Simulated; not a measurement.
**YCuPb2, relaxed**

Wanted: the geometry at rest of YCuPb2 (a known structure type filled with other elements, at an estimated volume), relaxing cell and atoms, and its electronic structure there.

Program: an electronic-structure code. Level of theory: DFT, r2SCAN, no spin polarisation, plane waves, PAW. These are calculated values, not measurements.

**1. The system as given**

It takes space group P6_3/mmc (No. 194, hexagonal). Conventional cell: a = 4.336 Å, b = 4.336 Å, c = 13.971 Å, α = 90.00°, β = 90.00°, γ = 120.00°. Y (site symmetry -3m) has 6 Pb at 2.80 Å as nearest neighbours. Pb (site symmetry 3m) has 1 Cu at 2.23 Å as nearest neighbours. Cu (site symmetry -6m2) has 2 Pb at 2.23 Å as nearest neighbours.

Structure file:

```
Y Pb Cu
1.0
     2.16777    3.75468    0.00000
    -2.16777    3.75468    0.00000
     0.00000    0.00000   13.97069
Y Pb Cu
2 4 2
Direct
  0.00000 0.00000 0.00000
  0.00000 0.00000 0.50000
  0.33330 0.33340 0.09050
  0.66660 0.66670 0.59050
  0.33330 0.33340 0.40950
  0.66670 0.66670 0.90950
  0.33330 0.33340 0.25000
  0.66660 0.66670 0.75000
```

It starts from an earlier solution of the starting cell (checkpoint.read).

**2. Relaxing**

The input, input.yaml:

```yaml
crystal:
  lattice:
    - [2.167766, 3.754676, 0.0]
    - [-2.167766, 3.754676, 0.0]
    - [0.0, 0.0, 13.970688]
  atoms:
    - { symbol: "Y", position: [0.0, 0.0, 0.0] }
    - { symbol: "Y", position: [0.0, 0.0, 0.5] }
    - { symbol: Pb, position: [0.3333, 0.3334, 0.0905] }
    - { symbol: Pb, position: [0.6666, 0.6667, 0.5905] }
    - { symbol: Pb, position: [0.3333, 0.3334, 0.4095] }
    - { symbol: Pb, position: [0.6667, 0.6667, 0.9095] }
    - { symbol: Cu, position: [0.3333, 0.3334, 0.25] }
    - { symbol: Cu, position: [0.6666, 0.6667, 0.75] }
  symmetry: { tolerance: 0.0003 }
kpoints:
  mp_grid: { grid: [9, 9, 3], shift: [0, 0, 0] }
magnetization:
  spin_polarized: false
scf:
  occupations: { method: fermi_dirac, width: 0.1035 }
  lower_state_search: "off"
hamiltonian:
  pseudopotentials: { kind: paw }
  xc: r2scan
basis:
  ecutwfc: 500
  fft_grid_basis: typed
relax:
  max_steps: 80
  cell: { p_target: 0.0 }
  f_tol: 0.03
output:
  forces: true
  stress: true
  eigenvalues: true
  bader: true
  populations: true
  elf: true
  write_potential: true
  volumetric_format: npy
  dos:
    e_range: [-12, 8]
    de: 0.05
    projected: { site_lists: { Cu: [Cu], Pb: [Pb], "Y": ["Y"] } }
  write_density: true
checkpoint:
  read: saved_state
```

The run is started by

```
dft run input.yaml --threads 2 --pin off --max-ram 2560MiB --backend cpu --events-out ev --progress --plain --runs-dir out
```

The program printed:

```text
Warning: the atoms were moved onto the symmetric positions of the space group found under crystal.symmetry.tolerance 3.0e-4 (fractional; no operation is sought that the atoms, as they stand in a round, miss by more than twice it, and no atom is moved by as much as it), and the run uses the moved positions. Before a round's move an operation carried an atom to 4.88e-4 Å from where it should land, the largest such distance. Atom 2 (counting from 0) moved farthest, by 2.50e-4 Å; the longest move in fractions of the cell, of whichever atom, is 0.24 of the tolerance, in 1 round. To run the atoms as typed, lower crystal.symmetry.tolerance until the operations that they miss are no longer found, or set crystal.symmetry.detect: false (a key that needs symmetry detection or time reversal refuses this as the deck is read). The positions used, in the order of the run's atom list: position: [-3.353572844769226e-17, 2.1108061045577164e-17, 0.0]; position: [-3.353572844769226e-17, 2.1108061045577164e-17, 0.5]; position: [0.3333333333333333, 0.3333333333333333, 0.0905]; position: [0.6666666666666667, 0.6666666666666667, 0.5905]; position: [0.3333333333333333, 0.3333333333333333, 0.4095]; position: [0.6666666666666667, 0.6666666666666667, 0.9095]; position: [0.3333333333333333, 0.3333333333333333, 0.25]; position: [0.6666666666666667, 0.6666666666666667, 0.75]; The lattice was moved too: crystal.lattice misses the space group found at crystal.symmetry.tolerance 3.0e-4 in a digit that the deck types, which is why this is a warning: making the lattice exact moves one of its numbers by a whole unit of that number's last typed decimal, or more. The operation that it misses by the most changes a squared length by the fraction 2.24e-6. The run uses the lattice that is a stretch of the typed one, with no rotation, onto the one that keeps every operation to a double's rounding (on a very oblique basis the stretch itself rounds by more); the deck's lattice vector that moved farthest moved by 2.80e-6 Å. To run the lattice as typed, set crystal.symmetry.tolerance under 2.23e-6, the least fraction by which an operation that the lattice misses changes a squared length (the same key also sets how far an atom may lie from its image, so lowering it can lose operations that the atoms keep only within it), or set crystal.symmetry.detect: false, as for the atoms. crystal.lattice made exact, in Å and degrees: [[2.167764599660366, 3.754678425460961, 0.0], [-2.167764599660366, 3.754678425460961, 0.0], [0.0, 0.0, 13.970688]]. Pasted over the deck's crystal.lattice, beside positions in fractional coordinates, it runs the same cell (given as lengths and angles, that cell in the form's own orientation, a rigid turn of the misfit's size from the one run here, for which a checkpoint.post_process_only pass over this run's state can be refused: where this run relaxes nothing, give such a pass this deck's own crystal.lattice, as typed; behind a relaxation, as crystal.lattice, the state's own cell, identity.cell in its checkpoint.json), and a matrix so pasted ends this notice, except on a very skew basis of the lattice, where the rounding of the pasted numbers themselves can read as a misfit: the cell is then moved again, and that move is told again. The lattice as run is in this notice's lattice.as_run_ang field (Run.prep()["deck_notices"] in Python, the deck_notice line of an events file, deck_notices of dft run --dry-run=json, or deck_notices in record.json in the deck's checkpoint.write directory).
Warning: RAYON_NUM_THREADS=2 ignored (pool sized by the plan → 2); use --threads N
Engine: dft, aarch64-unknown-linux-gnu
Pseudopotentials: kind: paw
Pseudopotential: Y, paw, valence charge 11, recommended cutoff 500 eV (meta_gga), Y.paw
Pseudopotential: Pb, paw, valence charge 14, recommended cutoff 500 eV (meta_gga), Pb.paw
Pseudopotential: Cu, paw, valence charge 19, recommended cutoff 500 eV (meta_gga), Cu.paw
Functional definition: r2SCAN
  parameter k0 = 0.174
  parameter k1 = 0.065
  parameter a1 = 4.9479
  exchange = r2scan_x(k0 = k0, k1 = k1, a1 = a1)
  correlation = r2scan_c
Crystal: 8 atoms, lattice volume = 227.422 Å³
Basis set: ecut = 500 eV, 5721 PW (Γ), exchange–correlation on 128×128×432 points (64 copies of the dense FFT grid, shifted against one another)
Bands: 70, of which v1, the nominal top of the filled ones, is band 58 counted from 1 (57 counted from 0)
Symmetry: 24 space group operations
Space group: P63/mmc (ITA 194), of the structure as read, at distance tolerance 1.8e-3 Å
k-points: 24 of 243
Non-local potential: Y, projectors of the file, l = 0: 3, l = 1: 2, l = 2: 2, l = 3: 1
Non-local potential: Pb, projectors of the file, l = 0: 2, l = 1: 2, l = 2: 2, l = 3: 2
Non-local potential: Cu, projectors of the file, l = 0: 3, l = 1: 2, l = 2: 3, l = 3: 1
PAW form: soft (Blöchl's): semilocal exchange-correlation on the pseudo side does not see the compensation charge
PAW frozen core: Y, regenerated for the run's functional (the file was generated under x = pbe(κ = 0.804, μ = 0.2195149727645171), c = pbe(β = 0.06672455060314922))
PAW frozen core: Pb, regenerated for the run's functional (the file was generated under x = pbe(κ = 0.804, μ = 0.2195149727645171), c = pbe(β = 0.06672455060314922))
PAW frozen core: Cu, regenerated for the run's functional (the file was generated under x = pbe(κ = 0.804, μ = 0.2195149727645171), c = pbe(β = 0.06672455060314922))
PAW one-centre angular grid: Y, 590 points (default); XC on 160 Gauss nodes
PAW one-centre angular grid: Pb, 590 points (default); XC on 160 Gauss nodes
PAW one-centre angular grid: Cu, 590 points (default); XC on 160 Gauss nodes
Initial density: read from a saved state, or passed on in memory by an earlier SCF of this step, an earlier step, the calling program or the single point that the run made first
Initial wavefunctions: pseudopotential atomic-orbital guess
Functional: x = r2scan, c = r2scan; τ floored in thin density (d = 2e-4 eV/Å³)
iter 1 solved again at ethr=6.78e-7 eV; its pass at ethr=3.10e-3 eV (dr2=7.87e-4 eV) is discarded
SCF iter   1: F=-68656.551770 eV  HF=-68656.548043 eV  |F-HF|=3.73e-3  |Δ(HF+E_count)|=         —  Δρ=6.93e-4  dr2=6.70e-4  dr2_τ=1.41e-3  ethr=6.78e-7  ⟨swp⟩=3.3  Hψ=11957  notcnv=0
preconditioner: auto → LDOS  [metal: Δε(μ)=0.055 eV  Ē_g=14.557 eV  σ=0.103 eV  W_gap=0.13  n_scr=52 (ndim 8)  ℏωp=24.1 eV  f_vac=0.098  D(μ)=4.86/eV (n_scr^D=38)  β→1.0]
SCF iter   2: F=-68656.552565 eV  HF=-68656.552591 eV  |F-HF|=2.63e-5  |Δ(HF+E_count)|=   4.55e-3  Δρ=1.60e-4  dr2=7.39e-5  dr2_τ=4.30e-6  ethr=5.78e-7  ⟨swp⟩=2.0  Hψ=3256  notcnv=0
SCF iter   3: F=-68656.552736 eV  HF=-68656.552847 eV  |F-HF|=1.11e-4  |Δ(HF+E_count)|=   2.56e-4  Δρ=2.54e-4  dr2=8.85e-5  dr2_τ=9.63e-7  ethr=6.37e-8  ⟨swp⟩=2.0  Hψ=3083  notcnv=0
SCF iter   4: F=-68656.552807 eV  HF=-68656.552829 eV  |F-HF|=2.22e-5  |Δ(HF+E_count)|=   1.81e-5  Δρ=1.18e-4  dr2=1.88e-5  dr2_τ=1.68e-7  ethr=6.37e-8  ⟨swp⟩=2.0  Hψ=3072  notcnv=0
SCF iter   5: F=-68656.552825 eV  HF=-68656.552826 eV  |F-HF|=4.96e-7  |Δ(HF+E_count)|=   3.25e-6  Δρ=2.23e-5  dr2=1.09e-6  dr2_τ=5.51e-8  ethr=1.62e-8  ⟨swp⟩=2.0  Hψ=2012  notcnv=0
SCF iter   6: F=-68656.552826 eV  HF=-68656.552826 eV  |F-HF|=5.19e-8  |Δ(HF+E_count)|=   2.52e-7  Δρ=9.04e-6  dr2=1.15e-7  dr2_τ=3.77e-9  ethr=9.44e-10  ⟨swp⟩=2.0  Hψ=2130  notcnv=0
SCF iter   7: F=-68656.552826 eV  HF=-68656.552826 eV  |F-HF|=8.59e-10  |Δ(HF+E_count)|=   3.46e-8  Δρ=1.38e-6  dr2=4.61e-9  dr2_τ=2.21e-10  ethr=8.62e-11  ⟨swp⟩=11.1  Hψ=11954  notcnv=0
SCF 1 converged in 7 iterations: F = -68656.552826 eV  dr2 = 4.61e-9
relax step   1: F+E_penalty+E_count = -68656.55282580 eV  Δ(F+E_penalty+E_count) = +0.000e0 eV  max|allowed force component| = 1.295e0 eV/Å  Δτ_max = 0.0000 Å  P = +19.810 GPa  Ω = 227.422 Å³  (7 SCF iters, dr2 threshold 1.00e-7 eV, accepted)
Crystal: 8 atoms, lattice volume = 256.921 Å³
Basis set: ecut = 500 eV, 6527 PW (Γ), exchange–correlation on 128×128×432 points (64 copies of the dense FFT grid, shifted against one another)
Initial density: handed on by an earlier stage of this run
Initial wavefunctions: those handed on with the density
iter 1 solved again at ethr=7.25e-4 eV; its pass at ethr=3.10e-3 eV (dr2=8.41e-1 eV) is discarded
SCF iter   1: F=-68658.546061 eV  HF=-68657.384897 eV  |F-HF|=1.16e0  |Δ(HF+E_count)|=         —  Δρ=1.29e-2  dr2=8.35e-1  dr2_τ=1.03e0  ethr=7.25e-4  ⟨swp⟩=1.2  Hψ=10217  notcnv=0
preconditioner: auto → LDOS  [metal: Δε(μ)=0.002 eV  Ē_g=14.333 eV  σ=0.103 eV  W_gap=0.00  n_scr=64 (ndim 8)  ℏωp=22.7 eV  f_vac=0.137  D(μ)=6.09/eV (n_scr^D=50)  β→1.0]
SCF iter   2: F=-68658.243803 eV  HF=-68659.378301 eV  |F-HF|=1.13e0  |Δ(HF+E_count)|=    1.99e0  Δρ=2.68e-2  dr2=1.05e0  dr2_τ=5.92e-3  ethr=7.20e-4  ⟨swp⟩=3.2  Hψ=3717  notcnv=0
SCF iter   3: F=-68659.114501 eV  HF=-68659.199715 eV  |F-HF|=8.52e-2  |Δ(HF+E_count)|=   1.79e-1  Δρ=7.74e-3  dr2=1.18e-1  dr2_τ=3.76e-3  ethr=7.20e-4  ⟨swp⟩=2.0  Hψ=2689  notcnv=0  defer=33
SCF iter   4: F=-68659.179269 eV  HF=-68659.185193 eV  |F-HF|=5.92e-3  |Δ(HF+E_count)|=   1.45e-2  Δρ=2.08e-3  dr2=1.12e-2  dr2_τ=7.47e-4  ethr=1.02e-4  ⟨swp⟩=3.0  Hψ=3368  notcnv=0  defer=33
SCF iter   5: F=-68659.183188 eV  HF=-68659.184668 eV  |F-HF|=1.48e-3  |Δ(HF+E_count)|=   5.26e-4  Δρ=1.05e-3  dr2=2.53e-3  dr2_τ=4.45e-5  ethr=9.70e-6  ⟨swp⟩=2.0  Hψ=2755  notcnv=0  defer=33
SCF iter   6: F=-68659.184421 eV  HF=-68659.185038 eV  |F-HF|=6.17e-4  |Δ(HF+E_count)|=   3.70e-4  Δρ=5.64e-4  dr2=6.73e-4  dr2_τ=9.37e-6  ethr=2.18e-6  ⟨swp⟩=2.0  Hψ=2176  notcnv=0  defer=33
SCF iter   7: F=-68659.185153 eV  HF=-68659.185161 eV  |F-HF|=8.13e-6  |Δ(HF+E_count)|=   1.23e-4  Δρ=8.01e-5  dr2=3.11e-5  dr2_τ=1.36e-6  ethr=5.81e-7  ⟨swp⟩=2.5  Hψ=2779  notcnv=0  defer=35
SCF iter   8: F=-68659.185166 eV  HF=-68659.185169 eV  |F-HF|=2.92e-6  |Δ(HF+E_count)|=   8.62e-6  Δρ=4.81e-5  dr2=3.51e-6  dr2_τ=1.30e-7  ethr=2.68e-8  ⟨swp⟩=2.0  Hψ=2811  notcnv=0  defer=35
SCF iter   9: F=-68659.185169 eV  HF=-68659.185169 eV  |F-HF|=1.53e-8  |Δ(HF+E_count)|=   2.74e-7  Δρ=7.49e-6  dr2=1.08e-7  dr2_τ=3.04e-9  ethr=6.90e-10  ⟨swp⟩=16.2  Hψ=16552  notcnv=0
SCF 2 converged in 9 iterations: F = -68659.185169 eV  dr2 = 1.08e-7
  Residual-converged pass: ⟨swp⟩=1.0  Hψ=1777  notcnv=0  max |occ|·‖R‖ = 7.0e-9 eV (tolerance 1.0e-8 eV)  dr2=1.08e-7  dr2_τ=3.04e-9  dr2_onsite=2.32e-8  max |Δocc| = 5.6e-11
relax step   2: F+E_penalty+E_count = -68659.18516910 eV  Δ(F+E_penalty+E_count) = -2.632e0 eV  max|allowed force component| = 8.191e-1 eV/Å  Δτ_max = 0.0095 Å  P = +9.216 GPa  Ω = 256.921 Å³  energy of the carried Pulay correction = -4.304e-3 eV  (9 SCF iters, dr2 threshold 8.00e-7 eV, accepted)
Crystal: 8 atoms, lattice volume = 288.535 Å³
Basis set: ecut = 500 eV, 7357 PW (Γ), exchange–correlation on 128×128×432 points (64 copies of the dense FFT grid, shifted against one another)
iter 1 solved again at ethr=5.91e-4 eV; its pass at ethr=3.10e-3 eV (dr2=6.85e-1 eV) is discarded
SCF iter   1: F=-68659.850098 eV  HF=-68658.395878 eV  |F-HF|=1.45e0  |Δ(HF+E_count)|=         —  Δρ=1.26e-2  dr2=6.76e-1  dr2_τ=1.14e0  ethr=5.91e-4  ⟨swp⟩=1.1  Hψ=10349  notcnv=0
preconditioner: auto → LDOS  [metal: Δε(μ)=0.026 eV  Ē_g=13.996 eV  σ=0.103 eV  W_gap=0.06  n_scr=64 (ndim 8)  ℏωp=21.4 eV  f_vac=0.169  D(μ)=6.62/eV (n_scr^D=50)  β→1.0]
SCF iter   2: F=-68658.739026 eV  HF=-68660.707542 eV  |F-HF|=1.97e0  |Δ(HF+E_count)|=    2.31e0  Δρ=3.23e-2  dr2=1.80e0  dr2_τ=8.05e-3  ethr=5.82e-4  ⟨swp⟩=3.4  Hψ=4075  notcnv=0  recentre
SCF iter   3: F=-68660.175314 eV  HF=-68660.442846 eV  |F-HF|=2.68e-1  |Δ(HF+E_count)|=   2.65e-1  Δρ=7.42e-3  dr2=2.79e-1  dr2_τ=8.88e-4  ethr=5.82e-4  ⟨swp⟩=2.8  Hψ=3936  notcnv=0  defer=12
SCF iter   4: F=-68660.384616 eV  HF=-68660.397862 eV  |F-HF|=1.32e-2  |Δ(HF+E_count)|=   4.50e-2  Δρ=2.70e-3  dr2=1.77e-2  dr2_τ=1.69e-3  ethr=2.40e-4  ⟨swp⟩=2.3  Hψ=2476  notcnv=0  defer=13
SCF iter   5: F=-68660.396244 eV  HF=-68660.395888 eV  |F-HF|=3.57e-4  |Δ(HF+E_count)|=   1.97e-3  Δρ=7.07e-4  dr2=2.00e-3  dr2_τ=7.31e-5  ethr=1.52e-5  ⟨swp⟩=2.0  Hψ=3016  notcnv=0  defer=11
SCF iter   6: F=-68660.396541 eV  HF=-68660.396844 eV  |F-HF|=3.03e-4  |Δ(HF+E_count)|=   9.56e-4  Δρ=4.02e-4  dr2=5.13e-4  dr2_τ=7.36e-6  ethr=1.72e-6  ⟨swp⟩=2.0  Hψ=2931  notcnv=0  defer=11
SCF iter   7: F=-68660.397126 eV  HF=-68660.397130 eV  |F-HF|=3.29e-6  |Δ(HF+E_count)|=   2.86e-4  Δρ=9.56e-5  dr2=2.61e-5  dr2_τ=9.55e-7  ethr=4.43e-7  ⟨swp⟩=2.0  Hψ=2910  notcnv=0  defer=11
```

(Continued in part 2 of 2.)

Time and hardware: the run behind this (8 atoms in its input) took 9.1 min (wall time) on 2 threads of Arm Neoverse V1, with a peak memory of 1.5 GiB. The host was shared, so the time is rough. The program was a development build.
